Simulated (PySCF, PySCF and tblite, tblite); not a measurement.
# C₆H₁₀NO−: a scan of pyramidal angle, part 3 of 4

PySCF and tblite. Atoms count from 0. The steps go on from the part before.

### 14 Couplings, coordinate held at -49.3: B3LYP/6-31G*+pcJ-1

The job: settings as JSON, then the geometry in Å.

```
{"job": {"kind": "j", "xc": "B3LYP", "basis": {"default": "6-31G*", "H": "pcJ-1", "N": "pcJ-1"}, "nuclei": ["H", "N"], "every": 2, "pop": false}, "charge": -1, "multiplicity": 1}
C     -1.690792     1.122004     0.827020
C     -1.564509     0.059189     0.004006
O     -2.496763    -0.594476    -0.577150
C     -0.126440    -0.458886    -0.316358
N     -0.238022    -1.707508    -1.098597
C      0.872859    -0.531975     0.860231
C      1.720345     0.572243     0.217941
C      0.789072     0.590759    -0.999988
H     -2.662215     1.527268     1.067929
H     -0.837681     1.625769     1.255352
H     -1.257511    -1.583339    -1.339962
H     -0.398370    -2.392100    -0.350604
H      0.446100    -0.284304     1.831745
H      1.385038    -1.494131     0.928229
H      1.722980     1.505696     0.781865
H      2.754001     0.292661     0.003346
H      0.305164     1.546906    -1.194647
H      1.243313     0.215591    -1.916658
```

Output:

```text
coarse grid: 14864 points
cycle   1  E = -364.4226713396  dE =  1.102e+00  |g| = 9.969e-01  |ddm| = 3.723e+00
cycle   2  E = -362.0215268086  dE =  2.401e+00  |g| = 2.680e+00  |ddm| = 9.980e+00
cycle   3  E = -364.5103797636  dE = -2.489e+00  |g| = 7.434e-01  |ddm| = 9.876e+00
cycle   4  E = -364.6475875099  dE = -1.372e-01  |g| = 1.613e-01  |ddm| = 7.935e-01
cycle   5  E = -364.6532119845  dE = -5.624e-03  |g| = 9.716e-02  |ddm| = 3.307e-01
cycle   6  E = -364.6554557715  dE = -2.244e-03  |g| = 3.267e-02  |ddm| = 1.209e-01
cycle   7  E = -364.6557120899  dE = -2.563e-04  |g| = 5.367e-03  |ddm| = 3.495e-02
cycle   8  E = -364.6557174718  dE = -5.382e-06  |g| = 2.628e-03  |ddm| = 8.161e-03
final grid: 143168 points
cycle   9  E = -364.6064234857  dE = -6.759e-05  |g| = 6.863e-03  |ddm| = 3.780e-02
cycle  10  E = -364.6064147440  dE =  8.742e-06  |g| = 9.158e-03  |ddm| = 1.460e-02
cycle  11  E = -364.6064344361  dE = -1.969e-05  |g| = 2.153e-03  |ddm| = 9.553e-03
cycle  12  E = -364.6064354187  dE = -9.826e-07  |g| = 4.304e-04  |ddm| = 2.713e-03
cycle  13  E = -364.6064354538  dE = -3.516e-08  |g| = 1.120e-04  |ddm| = 4.635e-04
cycle  14  E = -364.6064354566  dE = -2.752e-09  |g| = 3.893e-05  |ddm| = 1.650e-04
cycle  15  E = -364.6064354570  dE = -3.713e-10  |g| = 6.610e-06  |ddm| = 4.329e-05
converged SCF energy = -364.6064354570

Indirect spin-spin couplings (Hz)
  i      j    bonds     total        FC       PSO       DSO        SD
  4 N   10 H    1    -47.138   -44.949    -1.850    -0.343     0.004
  4 N   11 H    1    -46.188   -41.890    -3.850    -0.325    -0.123
  4 N   12 H    3     -0.835    -0.907    -0.060     0.132     0.000
  4 N   13 H    3     -2.506    -2.469    -0.008    -0.075     0.047
  4 N   14 H    4     -0.420    -0.487    -0.082     0.159    -0.010
  4 N   16 H    3     -1.811    -1.878    -0.051     0.116     0.002
  4 N   17 H    3     -3.247    -3.245     0.100    -0.109     0.006
  8 H    9 H    2      1.172     1.239     2.941    -3.008         -
  8 H   10 H    5     -0.234     0.292     0.672    -1.197         -
  8 H   11 H    5     -0.469    -0.070     0.756    -1.154         -
  8 H   12 H    5     -0.238    -0.036     0.355    -0.558         -
  8 H   13 H    5     -0.477    -0.034     0.948    -1.391         -
  8 H   14 H    6     -0.204    -0.020     0.409    -0.593         -
  8 H   15 H    6     -0.295     0.116     0.892    -1.304         -
  8 H   16 H    5     -0.175     0.004     0.270    -0.449         -
  8 H   17 H    5     -0.604    -0.165     0.941    -1.380         -
  9 H   10 H    5     -0.745    -0.223     0.802    -1.324         -
  9 H   11 H    5     -0.360    -0.030     0.686    -1.015         -
  9 H   12 H    5      0.508    -0.235    -1.676     2.420         -
  9 H   14 H    6      0.580    -0.097    -1.643     2.320         -
  9 H   15 H    6     -0.157     0.098     0.561    -0.816         -
  9 H   16 H    5      0.444    -0.018    -1.065     1.526         -
  9 H   17 H    5     -0.272     0.112     0.768    -1.151         -
 10 H   11 H    2    -18.416   -19.259     1.986    -1.143         -
 10 H   14 H    5     -0.336     0.053     1.180    -1.569         -
 10 H   15 H    5     -0.199     0.071     1.244    -1.514         -
 10 H   16 H    4     -0.469    -0.259     0.419    -0.628         -
 10 H   17 H    4     -0.319    -0.357     0.546    -0.509         -
 11 H   12 H    4     -0.342    -0.203    -0.048    -0.091         -
 11 H   13 H    4     -0.191    -0.601    -1.625     2.035         -
 11 H   14 H    5     -0.391     0.011     1.115    -1.516         -
 11 H   15 H    5     -0.269    -0.050     0.706    -0.925         -
 11 H   16 H    4     -0.372     0.036     1.691    -2.098         -
 12 H   13 H    2    -11.808   -11.511     1.713    -2.010         -
 12 H   14 H    3     11.548    11.352    -0.146     0.343         -
 12 H   15 H    3      4.852     5.500     1.369    -2.017         -
 12 H   16 H    4      0.983     1.373     0.789    -1.180         -
 12 H   17 H    4     -1.895    -1.158     1.491    -2.228         -
 13 H   14 H    3      6.555     7.274     1.482    -2.200         -
 13 H   15 H    3     12.016    11.859    -0.113     0.270         -
 13 H   16 H    4     -1.973    -1.235     1.486    -2.224         -
 13 H   17 H    4      0.462     0.743     0.492    -0.773         -
 14 H   15 H    2    -11.671   -11.333     1.917    -2.254         -
 14 H   16 H    3     11.485    11.291    -0.158     0.352         -
 14 H   17 H    3      6.665     7.392     1.495    -2.222         -
 15 H   16 H    3      4.829     5.484     1.373    -2.027         -
 15 H   17 H    3     11.906    11.767    -0.090     0.230         -
 16 H   17 H    2    -11.607   -11.267     1.739    -2.079         -
```

Run time: 41 s. Hardware: 1 thread of Arm Neoverse V2, shared host; peak memory 1.1 GiB.

In short: HOMO 0.47 eV, LUMO 5.13 eV.

### 15 Couplings, coordinate held at -0: B3LYP/6-31G*+pcJ-1

The job: settings as JSON, then the geometry in Å.

```
{"job": {"kind": "j", "xc": "B3LYP", "basis": {"default": "6-31G*", "H": "pcJ-1", "N": "pcJ-1"}, "nuclei": ["H", "N"], "every": 2, "pop": false}, "charge": -1, "multiplicity": 1}
C     -1.674384     1.252191     0.747487
C     -1.613254     0.083407     0.069578
O     -2.591923    -0.629665    -0.324428
C     -0.185237    -0.468780    -0.272008
N     -0.408865    -1.677412    -0.962530
C      0.806182    -0.537933     0.932806
C      1.690150     0.525770     0.272256
C      0.779915     0.547114    -0.961244
H     -2.624999     1.685187     1.021051
H     -0.793594     1.800312     1.044145
H     -1.396144    -1.880592    -1.060754
H      0.323417    -2.260322    -1.311344
H      0.374501    -0.250421     1.890000
H      1.286540    -1.513790     1.035878
H      1.713789     1.472499     0.813314
H      2.720569     0.213078     0.080386
H      0.333221     1.513354    -1.190877
H      1.246536     0.147576    -1.865041
```

Output:

```text
coarse grid: 14864 points
cycle   1  E = -364.3995919169  dE =  1.167e+00  |g| = 1.027e+00  |ddm| = 3.765e+00
cycle   2  E = -361.7787074357  dE =  2.621e+00  |g| = 2.707e+00  |ddm| = 9.881e+00
cycle   3  E = -364.4892423783  dE = -2.711e+00  |g| = 7.839e-01  |ddm| = 9.781e+00
cycle   4  E = -364.6357583545  dE = -1.465e-01  |g| = 2.039e-01  |ddm| = 7.616e-01
cycle   5  E = -364.6447509189  dE = -8.993e-03  |g| = 1.217e-01  |ddm| = 4.135e-01
cycle   6  E = -364.6483667215  dE = -3.616e-03  |g| = 3.695e-02  |ddm| = 1.429e-01
cycle   7  E = -364.6486714153  dE = -3.047e-04  |g| = 7.591e-03  |ddm| = 4.128e-02
cycle   8  E = -364.6486828843  dE = -1.147e-05  |g| = 3.596e-03  |ddm| = 1.109e-02
cycle   9  E = -364.6486858985  dE = -3.014e-06  |g| = 5.006e-04  |ddm| = 3.923e-03
final grid: 143168 points
cycle  10  E = -364.6002576386  dE = -6.038e-05  |g| = 7.884e-03  |ddm| = 3.654e-02
cycle  11  E = -364.6002414377  dE =  1.620e-05  |g| = 1.162e-02  |ddm| = 1.995e-02
cycle  12  E = -364.6002718709  dE = -3.043e-05  |g| = 2.507e-03  |ddm| = 1.306e-02
cycle  13  E = -364.6002731569  dE = -1.286e-06  |g| = 4.026e-04  |ddm| = 3.121e-03
cycle  14  E = -364.6002731841  dE = -2.715e-08  |g| = 1.723e-04  |ddm| = 5.284e-04
cycle  15  E = -364.6002731911  dE = -7.071e-09  |g| = 4.492e-05  |ddm| = 2.101e-04
cycle  16  E = -364.6002731916  dE = -5.123e-10  |g| = 1.081e-05  |ddm| = 6.120e-05
converged SCF energy = -364.6002731916

Indirect spin-spin couplings (Hz)
  i      j    bonds     total        FC       PSO       DSO        SD
  4 N    8 H    4     -1.158    -1.215    -0.092     0.144     0.005
  4 N    9 H    4     -0.757    -0.815    -0.054     0.121    -0.010
  4 N   10 H    1   -100.596   -98.367    -1.515    -0.443    -0.270
  4 N   11 H    1    -94.569   -89.408    -4.025    -0.396    -0.740
  4 N   12 H    3     -1.261    -1.341    -0.006     0.119    -0.032
  4 N   13 H    3     -2.912    -2.866     0.024    -0.071     0.000
  4 N   16 H    3     -1.264    -1.344    -0.006     0.119    -0.032
  4 N   17 H    3     -2.936    -2.889     0.023    -0.071     0.001
  8 H    9 H    2      1.185     1.216     2.946    -2.978         -
  8 H   10 H    5     -0.324     0.162     0.721    -1.207         -
  8 H   11 H    5      1.118     1.491     1.302    -1.675         -
  8 H   12 H    5     -0.196    -0.016     0.300    -0.480         -
  8 H   13 H    5     -0.544    -0.108     0.945    -1.382         -
  8 H   14 H    6     -0.193    -0.015     0.406    -0.583         -
  8 H   15 H    6     -0.297     0.113     0.896    -1.306         -
  8 H   16 H    5     -0.201    -0.015     0.312    -0.498         -
  8 H   17 H    5     -0.549    -0.111     0.949    -1.387         -
  9 H   10 H    5     -0.625    -0.135     0.938    -1.428         -
  9 H   11 H    5      0.287     0.599     1.179    -1.491         -
  9 H   12 H    5      0.520    -0.101    -1.384     2.005         -
  9 H   14 H    6      0.577    -0.145    -1.745     2.468         -
  9 H   15 H    6     -0.155     0.094     0.563    -0.812         -
  9 H   16 H    5      0.523    -0.090    -1.370     1.983         -
 10 H   11 H    2     17.826    16.532     7.116    -5.821         -
 10 H   13 H    4      0.160     0.188     1.280    -1.308         -
 10 H   14 H    5     -0.305     0.080     1.303    -1.688         -
 10 H   17 H    4      0.170     0.198     1.293    -1.321         -
 11 H   12 H    4     -0.534    -0.124     1.242    -1.651         -
 11 H   14 H    5     -0.320     0.094     1.093    -1.507         -
 11 H   16 H    4     -0.534    -0.126     1.235    -1.643         -
 12 H   13 H    2    -12.233   -11.953     1.728    -2.008         -
 12 H   14 H    3     11.428    11.238    -0.162     0.351         -
 12 H   15 H    3      5.026     5.679     1.361    -2.013         -
 12 H   16 H    4      1.250     1.637     0.794    -1.180         -
 12 H   17 H    4     -1.966    -1.235     1.479    -2.211         -
 13 H   14 H    3      6.673     7.393     1.478    -2.198         -
 13 H   15 H    3     12.093    11.949    -0.099     0.243         -
 13 H   16 H    4     -1.965    -1.234     1.480    -2.211         -
 13 H   17 H    4      0.618     0.901     0.507    -0.791         -
 14 H   15 H    2    -11.841   -11.538     1.913    -2.216         -
 14 H   16 H    3     11.384    11.195    -0.160     0.348         -
 14 H   17 H    3      6.673     7.393     1.476    -2.196         -
 15 H   16 H    3      5.022     5.674     1.361    -2.014         -
 15 H   17 H    3     12.085    11.943    -0.096     0.238         -
 16 H   17 H    2    -12.331   -12.056     1.724    -1.999         -
```

Wall time 41 s (1 thread of Arm Neoverse V2, shared host); peak memory 1.1 GiB.

In short: HOMO 0.76 eV, LUMO 5.00 eV.

### 16 Couplings, coordinate held at 49.3: B3LYP/6-31G*+pcJ-1

The job: settings as JSON, then the geometry in Å.

```
{"job": {"kind": "j", "xc": "B3LYP", "basis": {"default": "6-31G*", "H": "pcJ-1", "N": "pcJ-1"}, "nuclei": ["H", "N"], "every": 2, "pop": false}, "charge": -1, "multiplicity": 1}
C     -1.690328     1.254190     0.599317
C     -1.559071     0.013360     0.083756
O     -2.486996    -0.828273    -0.170793
C     -0.122069    -0.504500    -0.240167
N     -0.233613    -1.811321    -0.920958
C      0.822990    -0.551800     0.989106
C      1.723790     0.504489     0.337895
C      0.846417     0.490125    -0.919357
H     -2.661197     1.649302     0.857796
H     -0.843236     1.892863     0.797179
H     -1.245797    -1.968826    -0.667648
H     -0.420869    -1.514557    -1.885666
H      0.353959    -0.245367     1.923024
H      1.294179    -1.525435     1.119521
H      1.725070     1.461715     0.860681
H      2.758453     0.193007     0.178669
H      0.398751     1.447530    -1.185149
H      1.344762     0.071365    -1.796333
```

Output:

```text
coarse grid: 14864 points
cycle   1  E = -364.4225921764  dE =  1.103e+00  |g| = 9.971e-01  |ddm| = 3.723e+00
cycle   2  E = -362.0163405371  dE =  2.406e+00  |g| = 2.680e+00  |ddm| = 9.979e+00
cycle   3  E = -364.5096455702  dE = -2.493e+00  |g| = 7.453e-01  |ddm| = 9.876e+00
cycle   4  E = -364.6474870020  dE = -1.378e-01  |g| = 1.624e-01  |ddm| = 7.924e-01
cycle   5  E = -364.6531793878  dE = -5.692e-03  |g| = 9.797e-02  |ddm| = 3.319e-01
cycle   6  E = -364.6554627287  dE = -2.283e-03  |g| = 3.282e-02  |ddm| = 1.216e-01
cycle   7  E = -364.6557208748  dE = -2.581e-04  |g| = 5.411e-03  |ddm| = 3.509e-02
cycle   8  E = -364.6557263511  dE = -5.476e-06  |g| = 2.654e-03  |ddm| = 8.220e-03
final grid: 143168 points
cycle   9  E = -364.6064007079  dE = -6.590e-05  |g| = 6.944e-03  |ddm| = 3.447e-02
cycle  10  E = -364.6063932521  dE =  7.456e-06  |g| = 8.885e-03  |ddm| = 1.481e-02
cycle  11  E = -364.6064122324  dE = -1.898e-05  |g| = 1.911e-03  |ddm| = 9.117e-03
cycle  12  E = -364.6064129980  dE = -7.655e-07  |g| = 4.736e-04  |ddm| = 2.537e-03
cycle  13  E = -364.6064130408  dE = -4.282e-08  |g| = 1.135e-04  |ddm| = 4.936e-04
cycle  14  E = -364.6064130436  dE = -2.793e-09  |g| = 3.887e-05  |ddm| = 1.595e-04
cycle  15  E = -364.6064130439  dE = -3.631e-10  |g| = 6.641e-06  |ddm| = 4.206e-05
converged SCF energy = -364.6064130439

Indirect spin-spin couplings (Hz)
  i      j    bonds     total        FC       PSO       DSO        SD
  4 N   10 H    1    -47.110   -44.926    -1.846    -0.343     0.005
  4 N   11 H    1    -46.209   -41.908    -3.853    -0.324    -0.124
  4 N   12 H    3     -1.797    -1.864    -0.051     0.116     0.001
  4 N   13 H    3     -3.230    -3.227     0.099    -0.108     0.006
  4 N   14 H    4     -0.424    -0.491    -0.081     0.159    -0.010
  4 N   16 H    3     -0.817    -0.889    -0.060     0.132     0.000
  4 N   17 H    3     -2.480    -2.443    -0.008    -0.075     0.047
  8 H    9 H    2      1.024     1.085     2.940    -3.001         -
  8 H   10 H    5     -0.236     0.290     0.671    -1.196         -
  8 H   11 H    5     -0.470    -0.070     0.762    -1.161         -
  8 H   12 H    5     -0.175     0.002     0.266    -0.442         -
  8 H   13 H    5     -0.602    -0.163     0.939    -1.378         -
  8 H   14 H    6     -0.204    -0.020     0.409    -0.593         -
  8 H   15 H    6     -0.294     0.118     0.893    -1.305         -
  8 H   16 H    5     -0.239    -0.035     0.358    -0.563         -
  8 H   17 H    5     -0.482    -0.038     0.950    -1.394         -
  9 H   10 H    5     -0.748    -0.225     0.802    -1.325         -
  9 H   11 H    5     -0.361    -0.030     0.691    -1.021         -
  9 H   12 H    5      0.446    -0.019    -1.071     1.536         -
  9 H   13 H    5     -0.268     0.115     0.768    -1.151         -
  9 H   14 H    6      0.582    -0.097    -1.644     2.323         -
  9 H   15 H    6     -0.155     0.100     0.561    -0.817         -
  9 H   16 H    5      0.514    -0.222    -1.661     2.396         -
 10 H   11 H    2    -18.419   -19.261     1.979    -1.136         -
 10 H   12 H    4     -0.469    -0.260     0.414    -0.623         -
 10 H   13 H    4     -0.320    -0.356     0.547    -0.510         -
 10 H   14 H    5     -0.334     0.055     1.178    -1.567         -
 10 H   15 H    5     -0.200     0.070     1.243    -1.513         -
 11 H   12 H    4     -0.377     0.029     1.691    -2.097         -
 11 H   14 H    5     -0.391     0.010     1.115    -1.516         -
 11 H   15 H    5     -0.268    -0.050     0.705    -0.924         -
 11 H   16 H    4     -0.345    -0.206    -0.046    -0.093         -
 11 H   17 H    4     -0.195    -0.602    -1.617     2.024         -
 12 H   13 H    2    -11.740   -11.406     1.734    -2.068         -
 12 H   14 H    3     11.496    11.302    -0.158     0.352         -
 12 H   15 H    3      4.890     5.545     1.375    -2.031         -
 12 H   16 H    4      0.977     1.368     0.789    -1.179         -
 12 H   17 H    4     -1.973    -1.235     1.486    -2.224         -
 13 H   14 H    3      6.628     7.354     1.493    -2.218         -
 13 H   15 H    3     11.908    11.770    -0.087     0.225         -
 13 H   16 H    4     -1.893    -1.157     1.492    -2.228         -
 13 H   17 H    4      0.464     0.747     0.496    -0.778         -
 14 H   15 H    2    -11.640   -11.301     1.917    -2.256         -
 14 H   16 H    3     11.506    11.311    -0.143     0.338         -
 14 H   17 H    3      6.538     7.257     1.482    -2.200         -
 15 H   16 H    3      4.850     5.498     1.369    -2.016         -
 15 H   17 H    3     12.031    11.873    -0.117     0.275         -
 16 H   17 H    2    -11.791   -11.493     1.714    -2.011         -
```

It took 40 s on 1 thread of Arm Neoverse V2, shared host; peak memory 1.1 GiB.

Key values: HOMO 0.47 eV, LUMO 5.13 eV.

(Part 3 of 4 ends here.)
